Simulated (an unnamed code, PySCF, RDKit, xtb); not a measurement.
**Isomers of AuPF4, a sample narrowed down**

A sample of isomers of AuPF4 is drawn. Aim: find which of them has the lowest free energy at 298.15 K, then its properties. The sample is small against all isomers, and the most stable one of this formula need not be in it. One structure proposed beforehand is put among the starts (marked given), to see whether the search confirms or beats it.

Plan: many cheap relaxations first (GFN2-xTB), then density-functional screening, relaxation at PBE0-D4/def2-SVP, vibrations and a final energy. The numbers are computed, not measured.

1 further run of the same task is left out (set aside as unsound or not needed).

### 1 Possible bonding patterns

Isomers were drawn by moving bonds and hydrogen atoms under normal valences; this is a sample, not all of them. O–O, O–halogen and N–halogen bonds and N–N–N chains are not drawn. That gives 1 candidate.

```csv
label,SMILES,spin
c640,[F][Au-][P+](F)(F)F,singlet
```

Candidates are built by distance geometry, with a force field where one applies, in up to four conformers (letters a to d). 6 more come from a given structure, shaken or with two atoms exchanged.

### 2 Cheap relaxation of all starts

All 10 starts are relaxed the same way. One of them, c564 (given structure shaken), in full:

start.xyz

```xyz
6
c564
Au     0.234073    -1.010185     0.602996
F      0.723417    -2.595918     1.183181
F     -1.931260     0.383643    -1.618976
F      0.777460     0.838043    -1.041574
F     -1.145978     1.753675     0.441431
P     -0.302796     0.273587    -0.774145
```

Launch:

```sh
xtb start.xyz --gfn 2 --opt --uhf 2
```

What it wrote (excerpt; [...] marks lines left out):

```text
* xtb version 6.7.1
[...]
          :  # basis functions                  36          :
[...]
          :  # electrons                        44          :
[...]
          :  Hamiltonian                  GFN2-xTB          :
[...]
          :  net charge                          0          :
          :  unpaired electrons                  2          :
[...]
   *** convergence criteria satisfied after 15 iterations ***
[...]
   *** GEOMETRY OPTIMIZATION CONVERGED AFTER 26 ITERATIONS ***
[...]
   *** convergence criteria satisfied after 3 iterations ***
[...]
         ::                     SUMMARY                     ::
         :::::::::::::::::::::::::::::::::::::::::::::::::::::
         :: total energy             -25.334389219889 Eh    ::
         :: gradient norm              0.000608754496 Eh/a0 ::
         :: HOMO-LUMO gap              4.499782440102 eV    ::
         ::.................................................::
         :: SCC energy               -25.353294924577 Eh    ::
         :: -> isotropic ES            0.093181244918 Eh    ::
         :: -> anisotropic ES          0.005545420977 Eh    ::
         :: -> anisotropic XC         -0.005245032862 Eh    ::
         :: -> dispersion             -0.004118040339 Eh    ::
         :: repulsion energy           0.018905704689 Eh    ::
         :: add. restraining           0.000000000000 Eh    ::
         :: total charge               0.000000000000 e     ::
         :::::::::::::::::::::::::::::::::::::::::::::::::::::
[...]
        23        1.0000           -0.4111280             -11.1874 (HOMO)
        24                         -0.2457640              -6.6876 (LUMO)
[...]
     #   Z          covCN         q      C6AA      α(0)
     1  79          1.670     0.489   256.013    30.651
     2   9          0.747    -0.308    12.413     4.161
     3   9          0.739    -0.202    11.257     3.962
     4   9          0.739    -0.206    11.307     3.971
     5   9          0.741    -0.111    10.358     3.801
     6  15          3.137     0.337   146.115    21.714
[...]
     #   Z sym  total        # sym  WBO       # sym  WBO       # sym  WBO
 ---------------------------------------------------------------------------
     1  79      1.730 --     6      0.778     2      0.777
     2   9      0.942 --     1      0.777
     3   9      1.255 --     6      1.041
     4   9      1.246 --     6      1.027
     5   9      1.404 --     6      1.288
     6  15      4.204 --     5      1.288     3      1.041     4      1.027
                             1      0.778
 ---------------------------------------------------------------------------
[...]
molecular dipole:
                 x           y           z       tot (Debye)
 q only:        0.049       0.198       0.410
   full:        0.023       0.364       0.539       1.654
molecular quadrupole (traceless):
[...]
          | TOTAL ENERGY              -25.334389219889 Eh   |
          | GRADIENT NORM               0.000608754496 Eh/α |
          | HOMO-LUMO GAP               4.499782440102 eV   |
           -------------------------------------------------
[...]
```

### 3 What the search left

10 of the 10 relaxations converged; 6 ended on a minimum already found. 4 distinct structures remain:

```csv
label,start,SMILES after,spin,energy (kcal/mol)
c640d,drawn,[F][Au][P]([F])([F])[F] ‡,singlet,0.0
c244,altered,[F][Au][P]([F])([F])[F] ‡,singlet,16.4
c296,altered,[F][P]([F])([F])([F])[Au] ‡,triplet,60.2
c564,altered,[F][Au][P]([F])([F])[F] ‡,triplet,80.2
```

‡ marks the bonded skeleton alone, with all bonds drawn single: no Lewis structure was assigned that passes a check against the bond lengths.

GFN2-xTB has no spin polarisation, so it can't rank spin states and is rough for open shells.

### 4 Second filter: single points

A choice of the minima (the low ones first, few conformers of a pattern, up to a cap) and the lowest that fell apart get a single point at r2SCAN-D4/def2-SVP on the tight-binding geometry. The lowest singlets are also tried as triplets at the same geometry (label ending in t). The first, c640d:

input.yaml

```yaml
crystal:
  periodic: [false, false, false]
  atoms:
    - symbol: Au
      position_ang: [-0.661132, 1.026810, 1.484105]
    - symbol: F
      position_ang: [-0.500231, 2.797132, 2.202630]
    - symbol: F
      position_ang: [-1.577503, -1.266847, -0.710086]
    - symbol: F
      position_ang: [-1.594324, -2.141386, 1.454348]
    - symbol: F
      position_ang: [0.428422, -1.867980, 0.321262]
    - symbol: P
      position_ang: [-0.845761, -1.006699, 0.659734]
basis:
  gaussian:
    orbitals: def2-SVP
hamiltonian:
  xc: {name: r2SCAN}
  dispersion: d4
scf:
  lower_state_search: off
output: {orbitals: {seedname: orbitals}}
```

Launch:

```sh
dft run input.yaml --threads 2 --pin off --max-ram 5220MiB --events-out events.jsonl --progress --plain --runs-dir runs
```

What it wrote (excerpt; [...] marks lines left out):

```text
Warning: RAYON_NUM_THREADS=2 ignored (pool sized by the plan → 2); use --threads N
Functional definition: r2SCAN
  name "r2SCAN"
[...]
1119 factors; their error is unknown
[...]
mean field -23837.88251574 eV, -876.0260245565 hartree, gradient 6.0e-6 eV, S^2 0.000000; 0 other end points of the search recorded, 0 dependent functions left out
reference -23837.88252828 eV, -876.0260250173 hartree; 35, 35 occupied and 71, 71 virtual orbitals, 1119 factors
Total energy: -23837.91827375 eV, -876.0273386389 hartree
Checks for a lower state left out: stability, starts, cluster_reference, orbital_swaps, neighbouring_geometries, increment
```

Wall time 2.3 s (2 threads of Arm Neoverse V2, shared host).

Relative energies in kcal/mol, each column from its lowest structure that stays in one piece:

```csv
label,SMILES,spin,GFN2-xTB,r2SCAN-D4/def2-SVP
c640d,[F][Au][P]([F])([F])[F] ‡,singlet,0.0,0.0
c244,[F][Au][P]([F])([F])[F] ‡,singlet,16.4,43.7
c296,[F][P]([F])([F])([F])[Au] ‡,triplet,60.2,66.5
c564,[F][Au][P]([F])([F])[F] ‡,triplet,80.2,90.1
c244t,[F][Au][P]([F])([F])[F] ‡,triplet,–,111.2
```

‡ marks the bonded skeleton alone, with all bonds drawn single: no Lewis structure was assigned that passes a check against the bond lengths.

### 5 Refinement at PBE0-D4/def2-SVP

3 candidates are relaxed at PBE0-D4/def2-SVP (chosen among the lowest in one piece, with other spins of them). The first, c640d:

input.yaml

```yaml
crystal:
  periodic: [false, false, false]
  atoms:
    - {symbol: Au, position_ang: [-0.661132, 1.026810, 1.484105]}
    - {symbol: F, position_ang: [-0.500231, 2.797132, 2.202630]}
    - {symbol: F, position_ang: [-1.577503, -1.266847, -0.710086]}
    - {symbol: F, position_ang: [-1.594324, -2.141386, 1.454348]}
    - {symbol: F, position_ang: [0.428422, -1.867980, 0.321262]}
    - {symbol: P, position_ang: [-0.845761, -1.006699, 0.659734]}
basis:
  gaussian:
    orbitals: def2-SVP
relax:
  f_tol: 0.003
scf:
  lower_state_search: "off"
hamiltonian:
  xc: {name: PBE0}
  dispersion: d4
```

Launch:

```sh
dft run input.yaml --threads 2 --pin off --max-ram 5220MiB --events-out events.jsonl --progress --plain --runs-dir runs
```

What it wrote (excerpt; [...] marks lines left out):

```text
Warning: RAYON_NUM_THREADS=2 ignored (pool sized by the plan → 2); use --threads N
[...]
Functional definition: PBE0
  name "PBE0"
[...]
1102 factors; integrals over basis functions are off by at most 2.9e-4 eV
[...]
mean field -23827.30659903 eV, -875.6373667859 hartree, gradient 6.5e-6 eV, S^2 0.000000; 0 other end points of the search recorded, 0 dependent functions left out
[...]
reference -23827.30662837 eV, -875.6373678642 hartree; 35, 35 occupied and 71, 71 virtual orbitals, 1102 factors
relax step   1: F+E_penalty+E_count = -23827.44114297 eV  Δ(F+E_penalty+E_count) = +0.000e0 eV  max|allowed force component| = 1.002e0 eV/Å  Δτ_max = 0.0000 Å  (16 SCF iters, accepted)
[...]
relax step   4: F+E_penalty+E_count = -23827.55351629 eV  Δ(F+E_penalty+E_count) = -6.625e-4 eV  max|allowed force component| = 4.357e-2 eV/Å  Δτ_max = 0.0035 Å  (24 SCF iters, accepted)
[...]
relax step   5: F+E_penalty+E_count = -23827.55357073 eV  Δ(F+E_penalty+E_count) = -5.444e-5 eV  max|allowed force component| = 1.153e-3 eV/Å  Δτ_max = 0.0010 Å  (15 SCF iters, accepted)
Total energy: -23827.55360062 eV, -875.6464439268 hartree
Atom 0 at    -0.667114     0.959948     1.457294 Å, force     0.000045     0.000580     0.000236 eV/Å
Atom 1 at    -0.505330     2.737744     2.177995 Å, force    -0.000109    -0.001153    -0.000470 eV/Å
Atom 2 at    -1.590864    -1.204979    -0.718725 Å, force    -0.000020     0.000237     0.000025 eV/Å
Atom 3 at    -1.608077    -2.103996     1.502821 Å, force     0.000051     0.000211     0.000094 eV/Å
Atom 4 at     0.468680    -1.821716     0.340384 Å, force     0.000014     0.000184     0.000110 eV/Å
Atom 5 at    -0.847825    -1.025971     0.652223 Å, force     0.000020    -0.000059     0.000005 eV/Å
Dipole moment:    -0.071050    -0.780777    -0.316513 e Å
Checks for a lower state left out: stability, starts, cluster_reference, orbital_swaps, neighbouring_geometries, increment
```

It took 12 s on 2 threads of Arm Neoverse V2, shared host.

Energy change by step (eV): 0.0000, -0.0959, -0.1117, -0.1124, -0.1124.

After the run. Bond lengths: Au1–F2 1.925 Å, Au1–P6 2.151 Å, F3–P6 1.570 Å, F4–P6 1.570 Å, F5–P6 1.570 Å. Angles: F2–Au1–P6 180.0°, Au1–P6–F3 118.2°, Au1–P6–F4 118.2°, Au1–P6–F5 118.2°, F3–P6–F4 99.5°, F3–P6–F5 99.5°, F4–P6–F5 99.5°.

### 6 The relaxed candidates

```csv
label,spin,r2SCAN-D4/def2-SVP (kcal/mol),"PBE0-D4/def2-SVP, relaxed (kcal/mol)",time,note
c640d,singlet,0.0,0.0,12 s,
c244,singlet,43.7,42.0,26 s,rearranged to [F][Au][F][P]([F])[F] ‡
c296,triplet,66.5,59.1,59 s,
```

‡ marks the bonded skeleton alone, with all bonds drawn single: no Lewis structure was assigned that passes a check against the bond lengths.

c640d: Bond lengths: Au1–F2 1.925 Å, Au1–P6 2.151 Å, F3–P6 1.570 Å, F4–P6 1.570 Å, F5–P6 1.570 Å. Angles: F2–Au1–P6 180.0°, Au1–P6–F3 118.2°, Au1–P6–F4 118.2°, Au1–P6–F5 118.2°, F3–P6–F4 99.5°, F3–P6–F5 99.5°, F4–P6–F5 99.5°.

c244: Bond lengths: Au1–F3 2.205 Å, Au1–F4 1.915 Å, F2–P6 1.583 Å, F3–P6 1.664 Å, F5–P6 1.583 Å. Angles: Au1–F3–P6 116.9°, F3–Au1–F4 178.2°, F2–P6–F3 94.7°, F2–P6–F5 98.2°, F3–P6–F5 95.6°.

c296: Bond lengths: Au1–P6 2.749 Å, F2–P6 1.636 Å, F3–P6 1.585 Å, F4–P6 1.582 Å, F5–P6 1.636 Å. Angles: Au1–P6–F2 85.1°, Au1–P6–F3 85.7°, Au1–P6–F4 173.4°, Au1–P6–F5 85.1°, F2–P6–F3 93.5°, F2–P6–F4 94.4°, F2–P6–F5 167.6°, F3–P6–F4 100.9°, F3–P6–F5 93.5°, F4–P6–F5 94.4°.

### 7 Harmonic analysis of the finalists

The lowest few in one piece go on as finalists. Harmonic vibrations at PBE0-D4/def2-SVP test each finalist and give the zero-point energy and the thermal terms. The first, c640d:

input.yaml

```yaml
crystal:
  periodic: [false, false, false]
  atoms:
    - symbol: Au
      position_ang: [-0.667114, 0.959948, 1.457294]
    - symbol: F
      position_ang: [-0.505330, 2.737744, 2.177995]
    - symbol: F
      position_ang: [-1.590864, -1.204979, -0.718725]
    - symbol: F
      position_ang: [-1.608077, -2.103996, 1.502821]
    - symbol: F
      position_ang: [0.468680, -1.821716, 0.340384]
    - symbol: P
      position_ang: [-0.847825, -1.025971, 0.652223]
basis:
  gaussian:
    orbitals: def2-SVP
hamiltonian:
  xc: pbe0
  dispersion: d4
phonons: {}
scf:
  lower_state_search: "off"
```

Launch:

```sh
dft run input.yaml --threads 2 --pin off --max-ram 5220MiB --events-out events.jsonl --progress --plain --runs-dir runs
```

What it wrote (excerpt; [...] marks lines left out):

```text
Warning: RAYON_NUM_THREADS=2 ignored (pool sized by the plan → 2); use --threads N
[... 2 set-up lines as earlier in the session ...]
[...]
1103 factors; integrals over basis functions are off by at most 2.2e-4 eV
[...]
mean field -23827.41746921 eV, -875.6414411900 hartree, gradient 8.1e-6 eV, S^2 0.000000; 0 other end points of the search recorded, 0 dependent functions left out
[...]
reference -23827.41749910 eV, -875.6414422884 hartree; 35, 35 occupied and 71, 71 virtual orbitals, 1103 factors
[...]
1103 factors; integrals over basis functions are off by at most 2.2e-4 eV
mean field -23827.41745167 eV, -875.6414405452 hartree, gradient 1.4e-6 eV, S^2 0.000000; 0 other end points of the search recorded, 0 dependent functions left out
[...]
reference -23827.41748156 eV, -875.6414416436 hartree; 35, 35 occupied and 71, 71 virtual orbitals, 1103 factors
[...]
reference -23827.41734404 eV, -875.6414365898 hartree; 35, 35 occupied and 71, 71 virtual orbitals, 1103 factors
Total energy: -23827.55360454 eV, -875.6464440708 hartree
Atom 0 at    -0.667114     0.959948     1.457294 Å, force     0.000045     0.000567     0.000229 eV/Å
Atom 1 at    -0.505330     2.737744     2.177995 Å, force    -0.000109    -0.001145    -0.000466 eV/Å
Atom 2 at    -1.590864    -1.204979    -0.718725 Å, force    -0.000019     0.000235     0.000027 eV/Å
Atom 3 at    -1.608077    -2.103996     1.502821 Å, force     0.000043     0.000198     0.000101 eV/Å
Atom 4 at     0.468680    -1.821716     0.340384 Å, force     0.000010     0.000185     0.000110 eV/Å
Atom 5 at    -0.847825    -1.025971     0.652223 Å, force     0.000030    -0.000040    -0.000002 eV/Å
Dipole moment:    -0.071050    -0.780778    -0.316513 e Å
Vibrations: 100.37 100.37 223.73 223.73 255.68 367.23 367.26 521.49 620.87 945.87 959.07 959.08 cm⁻¹, zero-point energy 0.349930 eV
Checks for a lower state left out: stability, starts, cluster_reference, orbital_swaps, neighbouring_geometries, increment
```

It took 77 s on 2 threads of Arm Neoverse V2, shared host.

### 8 Zero-point energy and free-energy terms

At 298.15 K and 1 atm, ideal gas, rigid rotor and harmonic oscillator:

```csv
label,SMILES,spin,point group,lowest mode (cm⁻¹),zero-point (kcal/mol),G − E (kcal/mol)
c640d,[F][Au][P]([F])([F])[F] ‡,singlet,C3v,100,8.1,-12.5
c244,[F][Au][F][P]([F])[F] ‡,singlet,C1,29,6.9,-16.6
c296,[F][P]([F])([F])([F])[Au] ‡,triplet,Cs,48,7.7,-15.3
```

Chiral structures get −RT ln 2 for their mirror image.

‡ marks the bonded skeleton alone, with all bonds drawn single: no Lewis structure was assigned that passes a check against the bond lengths.

### 9 Last filter: a higher level

Each finalist gets a single point at CCSD(T)/def2-SVP + MP2/def2-TZVPP - MP2/def2-SVP.

c640d, CCSD(T)/def2-SVP:

input.yaml

```yaml
basis:
  gaussian:
    orbitals: def2-SVP
crystal:
  periodic: [false, false, false]
  atoms:
    - {symbol: Au, position_ang: [-0.667114, 0.959948, 1.457294]}
    - {symbol: F, position_ang: [-0.505330, 2.737744, 2.177995]}
    - {symbol: F, position_ang: [-1.590864, -1.204979, -0.718725]}
    - {symbol: F, position_ang: [-1.608077, -2.103996, 1.502821]}
    - {symbol: F, position_ang: [0.468680, -1.821716, 0.340384]}
    - {symbol: P, position_ang: [-0.847825, -1.025971, 0.652223]}
correlation:
  method: ccsd_t
  frozen_orbitals: {Au: 0, P: 5, F: 1}
```

Launch:

```sh
dft run input.yaml --threads 2 --pin off --max-ram 5220MiB --events-out events.jsonl --progress --plain --runs-dir runs
```

What it wrote (excerpt; [...] marks lines left out):

```text
Warning: RAYON_NUM_THREADS=2 ignored (pool sized by the plan → 2); use --threads N
Functional definition: HF
  name "HF"
[...]
991 factors; integrals over basis functions are off by at most 6.6e-4 eV
[...]
mean field -23753.79478797 eV, -872.9358575574 hartree, gradient 8.2e-6 eV, S^2 0.000000; 0 other end points of the search recorded, 0 dependent functions left out
9 core orbitals not correlated: weight in the atoms' cores, before any rotation towards them, 1.000 or more for the frozen orbitals, at most 0.000 for the correlated occupied ones
reference -23753.79478797 eV, -872.9358575574 hartree; 26, 26 occupied and 71, 71 virtual orbitals, 991 factors
second order -33.77327360 eV of doubles, -0.00000000 eV of singles
cycle   1  -32.02463470 eV  change     1.7e0 eV  update   1.8e-1
[...]
cycle  11  -33.11561019 eV  change   -7.2e-6 eV  update   1.4e-5
perturbative correction -0.74113091 eV, -0.0272360586 hartree
Total energy: -23787.65152906 eV, -874.1800698438 hartree
```

Run time: 29 s. Hardware: 2 threads of Arm Neoverse V2, shared host; peak memory 0.61 GiB.

### 10 c640d at MP2/def2-TZVPP

Changes to input.yaml since step 9:

```diff
@@ -1,4 +1 @@
-basis:
-  gaussian:
-    orbitals: def2-SVP
 crystal:
@@ -12,4 +9,7 @@
     - {symbol: P, position_ang: [-0.847825, -1.025971, 0.652223]}
+basis:
+  gaussian:
+    orbitals: def2-TZVPP
 correlation:
-  method: ccsd_t
+  method: mp2
   frozen_orbitals: {Au: 0, P: 5, F: 1}
```

Launch:

```sh
dft run input.yaml --threads 2 --pin off --max-ram 5220MiB --events-out events.jsonl --progress --plain --runs-dir runs
```

What it wrote:

```text
Warning: RAYON_NUM_THREADS=2 ignored (pool sized by the plan → 2); use --threads N
[... 2 set-up lines as earlier in the session ...]
  exchange = exact_x
  correlation = 0
1482 factors; integrals over basis functions are off by at most 9.4e-4 eV
mean field evaluation 1: about -23765.4958 eV, gradient 5.8e1 eV
mean field evaluation 2: about -23766.0279 eV, gradient 5.9e1 eV
mean field evaluation 4: about -23772.2745 eV, gradient 4.9e0 eV
mean field evaluation 8: about -23772.3763 eV, gradient 6.3e-1 eV
mean field evaluation 16: about -23772.3773 eV, gradient 1.5e-6 eV
mean field -23772.37727457 eV, -873.6187513443 hartree, gradient 1.5e-6 eV, S^2 0.000000; 0 other end points of the search recorded, 0 dependent functions left out
9 core orbitals not correlated: weight in the atoms' cores, before any rotation towards them, 1.000 or more for the frozen orbitals, at most 0.000 for the correlated occupied ones
reference -23772.37727457 eV, -873.6187513443 hartree; 26, 26 occupied and 187, 187 virtual orbitals, 1482 factors
second order -48.87509732 eV of doubles, -0.00000000 eV of singles
Total energy: -23821.25237189 eV, -875.4148780422 hartree
```

Wall time 6.3 s (2 threads of Arm Neoverse V2, shared host).

### 11 c244 at CCSD(T)/def2-SVP

input.yaml

```yaml
crystal:
  periodic: [false, false, false]
  atoms:
    - {symbol: Au, position_ang: [-0.141716, 1.131142, -1.506911]}
    - {symbol: F, position_ang: [0.141355, -2.299308, 1.408411]}
    - {symbol: F, position_ang: [-0.235728, -0.763347, -0.383291]}
    - {symbol: F, position_ang: [-0.014163, 2.795229, -2.445974]}
    - {symbol: F, position_ang: [-0.390719, -0.017953, 1.898591]}
    - {symbol: P, position_ang: [0.640972, -0.845752, 1.029175]}
basis:
  gaussian: {orbitals: def2-SVP}
correlation: {method: ccsd_t, frozen_orbitals: {Au: 0, P: 5, F: 1}}
```

Launch:

```sh
dft run input.yaml --threads 2 --pin off --max-ram 5220MiB --events-out events.jsonl --progress --plain --runs-dir runs
```

What it wrote (excerpt; [...] marks lines left out):

```text
Warning: RAYON_NUM_THREADS=2 ignored (pool sized by the plan → 2); use --threads N
[... 2 set-up lines as earlier in the session ...]
[...]
998 factors; integrals over basis functions are off by at most 6.1e-4 eV
[...]
mean field -23752.58495064 eV, -872.8913968556 hartree, gradient 1.9e-6 eV, S^2 0.000000; 0 other end points of the search recorded, 0 dependent functions left out
9 core orbitals not correlated: weight in the atoms' cores, before any rotation towards them, 1.000 or more for the frozen orbitals, at most 0.000 for the correlated occupied ones
reference -23752.58495064 eV, -872.8913968556 hartree; 26, 26 occupied and 71, 71 virtual orbitals, 998 factors
second order -33.01871492 eV of doubles, -0.00000000 eV of singles
cycle   1  -31.70843554 eV  change     1.3e0 eV  update   1.8e-1
[...]
cycle  12  -32.79962516 eV  change    6.2e-5 eV  update   2.6e-5
perturbative correction -0.68814803 eV, -0.0252889735 hartree
Total energy: -23786.07272383 eV, -874.1220498215 hartree
```

It took 31 s on 2 threads of Arm Neoverse V2, shared host; peak memory 0.6 GiB.

### 12 The ranking

Energies in kcal/mol from c640d; G adds the thermal terms to the CCSD(T)/def2-SVP + MP2/def2-TZVPP - MP2/def2-SVP energy.

```csv
label,SMILES,spin,PBE0-D4/def2-SVP,HF/def2-SVP,MP2/def2-SVP,CCSD(T)/def2-SVP + MP2/def2-TZVPP - MP2/def2-SVP,G,share at equilibrium,T1
c640d,[F][Au][P]([F])([F])[F] ‡,singlet,0.0,0.0,0.0,0.0,0.0,100.0 %,0.018
c244,[F][Au][F][P]([F])[F] ‡,singlet,42.0,27.9,45.3,53.1,49.1,< 0.1 %,0.021
c296,[F][P]([F])([F])([F])[Au] ‡,triplet,59.1,41.9,66.2,77.7,74.9,< 0.1 %,0.017
```

‡ marks the bonded skeleton alone, with all bonds drawn single: no Lewis structure was assigned that passes a check against the bond lengths.

Lowest found: c640d, `[F][Au][P]([F])([F])[F]` ‡, a singlet of point group C3v. Bond lengths: Au1–F2 1.925 Å, Au1–P6 2.151 Å, F3–P6 1.570 Å, F4–P6 1.570 Å, F5–P6 1.570 Å. Angles: F2–Au1–P6 180.0°, Au1–P6–F3 118.2°, Au1–P6–F4 118.2°, Au1–P6–F5 118.2°, F3–P6–F4 99.5°, F3–P6–F5 99.5°, F4–P6–F5 99.5°.

```xyz
6

Au   -0.6671    0.9599    1.4573
F    -0.5053    2.7377    2.1780
F    -1.5909   -1.2050   -0.7187
F    -1.6081   -2.1040    1.5028
F     0.4687   -1.8217    0.3404
P    -0.8478   -1.0260    0.6522
```

‡ marks the bonded skeleton alone, with all bonds drawn single: no Lewis structure was assigned that passes a check against the bond lengths.

(Part 1 of 2 ends here.)
